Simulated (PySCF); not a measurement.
# CH10NNiO5+: ligand-field states, spin distribution

Aim: compute the ligand-field states, spin distribution of CH10NNiO5+ (`N#[C][Ni+](<-[OH2])(<-[OH2])(<-[OH2])(<-[OH2])<-[OH2]`).

Computed with PySCF 2.14.0 and routines of our own; the level stands in each step. Atoms count from 0.

## 1. The starting structure

18 atoms, charge 1, states of the metal's open shell are computed; geometry from: GFN2-xTB, shaken.

## 2. Optimising the geometry at B3LYP-D3(BJ)/def2-SVP

Job settings and geometry (Å):

```
{"job": {"xc": "B3LYP", "basis": "def2-SVP", "d3": "d3bj", "grid": 1, "maxiter": 40, "kind": "geom"}, "charge": 1, "metal": "Ni", "open_shell": "d8"}
Ni    -0.026540     0.003320     0.189890
C     -0.009460    -0.073520     2.156110
N      0.063370    -0.079120     3.308660
O     -0.148010    -0.006760    -2.023810
H      0.071760    -0.891920    -2.398920
H      0.425940     0.612490    -2.482530
O      2.152210     0.057040    -0.032890
H      2.646340    -0.114520     0.823330
H      2.455790     0.950430    -0.336510
O     -2.207920     0.130790    -0.014570
H     -2.785990    -0.245000     0.656780
H     -2.489740    -0.224810    -0.872800
O     -0.014600     2.207170     0.022870
H     -0.068690     2.639670     0.886930
H     -0.822430     2.447020    -0.440860
O      0.023740    -2.192480    -0.051140
H     -0.352660    -2.681490     0.679820
H      0.932930    -2.520350    -0.150600
```

Command:

```
$ OMP_NUM_THREADS=1 python lf_run.py task.json out
```

This one command runs all jobs of the session in turn.

The log of the run:

```text
step   0  E = -1982.67621152  max force = 0.026876
step   1  E = -1982.68289878  max force = 0.005913
step   2  E = -1982.68425558  max force = 0.005335
step   3  E = -1982.68485072  max force = 0.002743
step   4  E = -1982.68570560  max force = 0.004270
step   5  E = -1982.68591843  max force = 0.003501
step   6  E = -1982.68609217  max force = 0.002835
step   7  E = -1982.68638485  max force = 0.002676
step   8  E = -1982.68648282  max force = 0.002341
step   9  E = -1982.68675672  max force = 0.004815
step  10  E = -1982.68689630  max force = 0.003668
step  11  E = -1982.68704740  max force = 0.001873
step  12  E = -1982.68714962  max force = 0.001179
step  13  E = -1982.68723297  max force = 0.002696
step  14  E = -1982.68730298  max force = 0.002885
step  15  E = -1982.68737318  max force = 0.001831
step  16  E = -1982.68742554  max force = 0.000684
step  17  E = -1982.68746012  max force = 0.000805
step  18  E = -1982.68748199  max force = 0.001040
step  19  E = -1982.68750100  max force = 0.000795
step  20  E = -1982.68751634  max force = 0.000374
step  21  E = -1982.68752545  max force = 0.000310
optimisation converged
```

Wall time 13 min (1 thread of Arm Neoverse V2, shared host); peak memory 0.75 GiB.

Along the way:

```
step  energy from step 0 (eV)  largest force component (eV/Å)
   0                   0.0000                          1.3820
   1                  -0.1820                          0.3041
   2                  -0.2189                          0.2743
   3                  -0.2351                          0.1411
   4                  -0.2583                          0.2196
   5                  -0.2641                          0.1800
   6                  -0.2689                          0.1458
   7                  -0.2768                          0.1376
   8                  -0.2795                          0.1204
   9                  -0.2869                          0.2476
  10                  -0.2907                          0.1886
  11                  -0.2949                          0.0963
  12                  -0.2976                          0.0606
  13                  -0.2999                          0.1386
  14                  -0.3018                          0.1484
  15                  -0.3037                          0.0942
  16                  -0.3051                          0.0352
  17                  -0.3061                          0.0414
  18                  -0.3067                          0.0535
  19                  -0.3072                          0.0409
  20                  -0.3076                          0.0192
  21                  -0.3079                          0.0159
```

Close pairs (by a distance rule), those that changed most:

| bond | before (Å) | after (Å) | change (Å) |
| --- | --- | --- | --- |
| Ni0–O3 | 2.217 | 2.102 | -0.115 |
| Ni0–O12 | 2.210 | 2.107 | -0.103 |
| Ni0–O15 | 2.210 | 2.120 | -0.090 |
| Ni0–O9 | 2.195 | 2.113 | -0.082 |
| Ni0–O6 | 2.191 | 2.140 | -0.051 |
| O6–H7 | 1.003 | 0.974 | -0.029 |
| O6–H8 | 0.991 | 0.970 | -0.022 |
| O3–H4 | 0.986 | 0.969 | -0.017 |

The final coordinates are the input of the step that follows.

| at the end point | value |
| --- | --- |
| point group (found at 0.08 Å tolerance) | C1 |
| rotational constants (GHz, main isotopes) | 1.496, 1.195, 1.097 |
| ⟨S²⟩ | 2.003 |

## 3. Ligand-field states: state-averaged CASSCF

Job settings and geometry (Å):

```
{"job": {"kind": "lf", "basis": {"metal": "x2c-TZVPall", "ligand": "x2c-SVPall"}, "nevpt": true, "tol": 5}, "charge": 1, "metal": "Ni", "open_shell": "d8"}
Ni     0.000000     0.000000     0.000000
C      0.053786    -0.013993     1.978862
N      0.304049    -0.001339     3.116926
O     -0.067767    -0.041046    -2.100182
H      0.135763    -0.856788    -2.581439
H      0.167989     0.702692    -2.674008
O      2.135910    -0.118364     0.044193
H      2.389824    -0.032282     0.980612
H      2.760141     0.421381    -0.464684
O     -2.106617     0.134927    -0.081880
H     -2.537636    -0.036200     0.771312
H     -2.638187    -0.301727    -0.764980
O     -0.078334     2.098859    -0.166736
H      0.254483     2.515212     0.646007
H     -1.022804     2.327453    -0.191729
O      0.173826    -2.103478    -0.194149
H     -0.243374    -2.573414     0.546815
H      1.125619    -2.269610    -0.083676
```

Level: state-averaged CASSCF of the metal d shell, SC-NEVPT2 on the averaged canonical orbitals, state-interaction spin-orbit coupling.

The log of the run:

```text
basis functions 196, electrons 90, active (8e, 5o)
stage 1: DIIS on the effective Fock matrix, level shift 0.30
cycle   1  E = -1989.6992432301  dE = -1.990e+03  max|g| = 1.439e+00
cycle   2  E = -1990.4520470391  dE = -7.528e-01  max|g| = 1.208e+00
cycle   3  E = -1990.8268567798  dE = -3.748e-01  max|g| = 1.272e+00
cycle   4  E = -1991.2497551155  dE = -4.229e-01  max|g| = 9.690e-02
cycle   5  E = -1991.3003208949  dE = -5.057e-02  max|g| = 6.481e-02
cycle   6  E = -1991.3066669544  dE = -6.346e-03  max|g| = 2.903e-02
cycle   7  E = -1991.3048901636  dE =  1.777e-03  max|g| = 5.234e-02
cycle   8  E = -1991.2988207201  dE =  6.069e-03  max|g| = 7.625e-02
cycle   9  E = -1991.2524776055  dE =  4.634e-02  max|g| = 1.221e-01
cycle  10  E = -1991.0524245309  dE =  2.001e-01  max|g| = 2.596e-01
cycle  11  E = -1990.8220429478  dE =  2.304e-01  max|g| = 3.595e-01
cycle  12  E = -1990.6945287099  dE =  1.275e-01  max|g| = 4.777e-01
cycle  13  E = -1990.6073005203  dE =  8.723e-02  max|g| = 4.902e-01
cycle  14  E = -1990.4765870939  dE =  1.307e-01  max|g| = 6.214e-01
cycle  15  E = -1990.3917166361  dE =  8.487e-02  max|g| = 6.612e-01
stage 2: quasi-Newton rotations from the point of smallest gradient
cycle  17  E = -1991.3102507423  dE = -3.584e-03  max|g| = 5.561e-02
cycle  18  E = -1991.3114013640  dE = -1.151e-03  max|g| = 1.274e-02
cycle  19  E = -1991.3114693987  dE = -6.803e-05  max|g| = 9.786e-04
cycle  20  E = -1991.3114749512  dE = -5.553e-06  max|g| = 4.342e-04
cycle  21  E = -1991.3114757669  dE = -8.157e-07  max|g| = 1.591e-04
cycle  22  E = -1991.3114758292  dE = -6.228e-08  max|g| = 7.821e-05
cycle  23  E = -1991.3114758436  dE = -1.445e-08  max|g| = 3.606e-05
cycle  24  E = -1991.3114758464  dE = -2.766e-09  max|g| = 1.300e-05
cycle  25  E = -1991.3114758469  dE = -5.143e-10  max|g| = 7.086e-06
converged average energy = -1991.3114758469

 mult deg   label        CASSCF/cm-1   NEVPT2/cm-1
   3   1   3A2g                0.0           0.0
   3   1   3T2g             5728.3        7535.3
   3   1   3T2g             7434.2        9944.3
   3   1   3T2g             7761.7       10486.7
   1   1   1Eg             17741.0       15127.2
   3   1   3T1g            11821.4       15545.0
   1   1   1Eg             18269.9       16338.7
   3   1   3T1g            12442.4       16401.7
   3   1   3T1g            12786.1       17066.7
   1   1   1T2g            23360.1       23333.7
   1   1   1T2g            24736.6       25256.7
   1   1   1T2g            25297.3       26005.5
   3   1   3T1g            27078.0       27398.8
   3   1   3T1g            27998.3       28538.9
   1   1   1A1g            29733.4       29004.9
   3   1   3T1g            29268.3       30021.3
   1   1   1T1g            30585.6       30627.4
   1   1   1T1g            31256.0       31534.4
   1   1   1T1g            33594.3       34484.4
   1   1   1Eg             35937.4       38184.9
   1   1   1T2g            36172.3       38402.5
   1   1   1Eg             36738.1       38979.1
   1   1   1T2g            36983.3       39225.5
   1   1   1T2g            37328.3       39615.4
   1   1   1A1g            70440.5       65448.7

spin-orbit levels / cm-1
      0.00  x1  3A2g 0.99
      3.31  x1  3A2g 0.99
     13.80  x1  3A2g 0.99
   7465.24  x1  3T2g 0.96
   7597.57  x1  3T2g 0.97
   7618.19  x1  3T2g 0.98
   9906.38  x1  3T2g 0.92 3T2g 0.04
  10035.83  x1  3T2g 0.98
  10049.14  x1  3T2g 0.97
  10464.98  x1  3T2g 0.92 3T2g 0.05
  10556.39  x1  3T2g 0.98
  10565.88  x1  3T2g 0.98
  14862.44  x1  1Eg 0.50 3T1g 0.37 3T1g 0.12
  15265.37  x1  3T1g 0.77 3T1g 0.12 1Eg 0.08
  15439.36  x1  3T1g 0.38 1Eg 0.35 3T1g 0.13
  15639.46  x1  3T1g 0.90 3T1g 0.05 1Eg 0.04
  15940.02  x1  1Eg 0.55 3T1g 0.43
  16382.07  x1  3T1g 0.82 3T1g 0.17
  16807.08  x1  3T1g 0.64 3T1g 0.29 3T1g 0.06
  17230.09  x1  3T1g 0.75 3T1g 0.13 3T1g 0.06
  17376.00  x1  3T1g 0.81 3T1g 0.14
  17559.78  x1  3T1g 0.44 3T1g 0.23 1Eg 0.14
  17666.93  x1  3T1g 0.52 3T1g 0.23 1Eg 0.15
  23308.98  x1  1T2g 0.95
  25104.94  x1  1T2g 0.89 3T1g 0.09
  25856.78  x1  1T2g 0.90 3T1g 0.06
  27461.81  x1  3T1g 0.94 3T1g 0.05
  27555.23  x1  3T1g 0.94 1T2g 0.03
  27699.56  x1  3T1g 0.90 1T2g 0.09
  28688.06  x1  3T1g 0.92 3T1g 0.04
```

It took 18 s on 1 thread of Arm Neoverse V2, shared host; peak memory 0.57 GiB.

In short:

```
             quantity     value
spin-orbit constant ζ  648 cm⁻¹
```

Powder susceptibility:

| T (K) | χT (cm³ K/mol) | μ(eff) |
| --- | --- | --- |
| 2 | 0.595 | 2.18 |
| 5 | 0.939 | 2.74 |
| 10 | 1.136 | 3.01 |
| 20 | 1.232 | 3.14 |
| 30 | 1.256 | 3.17 |
| 50 | 1.272 | 3.19 |
| 75 | 1.280 | 3.20 |
| 100 | 1.286 | 3.21 |
| 150 | 1.296 | 3.22 |
| 200 | 1.306 | 3.23 |
| 250 | 1.316 | 3.24 |
| 300 | 1.326 | 3.26 |

The fields below are evaluated on a grid from the run's orbitals.

The spin density lies nearest to Ni0 94 %.

## 4. Spin distribution: unrestricted DFT, spin states

Settings changed since step 3:

```diff
@@ -1,2 +1,2 @@
-{"job": {"kind": "lf", "basis": {"metal": "x2c-TZVPall", "ligand": "x2c-SVPall"}, "nevpt": true, "tol": 5}, "charge": 1, "metal": "Ni", "open_shell": "d8"}
+{"job": {"kind": "spin", "xc": "PBE0"}, "charge": 1, "metal": "Ni", "open_shell": "d8"}
 Ni     0.000000     0.000000     0.000000
```

Method: unrestricted DFT energies of the spin multiplicities at one geometry, beside CASSCF and NEVPT2 of the metal shell.

The log of the run:

```text
multiplicity 3
final grid: 145000 points
cycle   1  E = -1994.6735503316  dE = -5.133e-02  |g| = 5.453e-02  |ddm| = 4.736e-01
cycle   2  E = -1994.6742383528  dE = -6.880e-04  |g| = 7.296e-02  |ddm| = 1.129e-01
cycle   3  E = -1994.6754366644  dE = -1.198e-03  |g| = 2.344e-02  |ddm| = 4.036e-02
cycle   4  E = -1994.6756119760  dE = -1.753e-04  |g| = 7.733e-03  |ddm| = 1.853e-02
cycle   5  E = -1994.6756477237  dE = -3.575e-05  |g| = 3.692e-03  |ddm| = 9.392e-03
cycle   6  E = -1994.6756546514  dE = -6.928e-06  |g| = 2.209e-03  |ddm| = 4.079e-03
cycle   7  E = -1994.6756584849  dE = -3.833e-06  |g| = 1.302e-03  |ddm| = 2.665e-03
cycle   8  E = -1994.6756608799  dE = -2.395e-06  |g| = 6.815e-04  |ddm| = 2.284e-03
cycle   9  E = -1994.6756622466  dE = -1.367e-06  |g| = 3.705e-04  |ddm| = 1.834e-03
cycle  10  E = -1994.6756632550  dE = -1.008e-06  |g| = 2.587e-04  |ddm| = 2.006e-03
cycle  11  E = -1994.6756637736  dE = -5.186e-07  |g| = 1.963e-04  |ddm| = 1.372e-03
converged SCF energy = -1994.6756637736
multiplicity 1
final grid: 145000 points
cycle   1  E = -1994.6009011375  dE = -8.102e-02  |g| = 8.702e-02  |ddm| = 5.581e-01
cycle   2  E = -1994.5959945344  dE =  4.907e-03  |g| = 1.803e-01  |ddm| = 1.893e-01
cycle   3  E = -1994.6049704704  dE = -8.976e-03  |g| = 4.109e-02  |ddm| = 9.566e-02
cycle   4  E = -1994.6051091535  dE = -1.387e-04  |g| = 2.219e-02  |ddm| = 2.579e-02
cycle   5  E = -1994.6052829858  dE = -1.738e-04  |g| = 1.414e-02  |ddm| = 1.817e-02
cycle   6  E = -1994.6053359979  dE = -5.301e-05  |g| = 3.532e-03  |ddm| = 7.919e-03
cycle   7  E = -1994.6053401994  dE = -4.202e-06  |g| = 7.066e-04  |ddm| = 2.426e-03
cycle   8  E = -1994.6053406108  dE = -4.114e-07  |g| = 2.475e-04  |ddm| = 1.130e-03
converged SCF energy = -1994.6053406108
```

Wall time 56 s (1 thread of Arm Neoverse V2, shared host); peak memory 0.74 GiB.

(Part 1 of 2 ends here.)
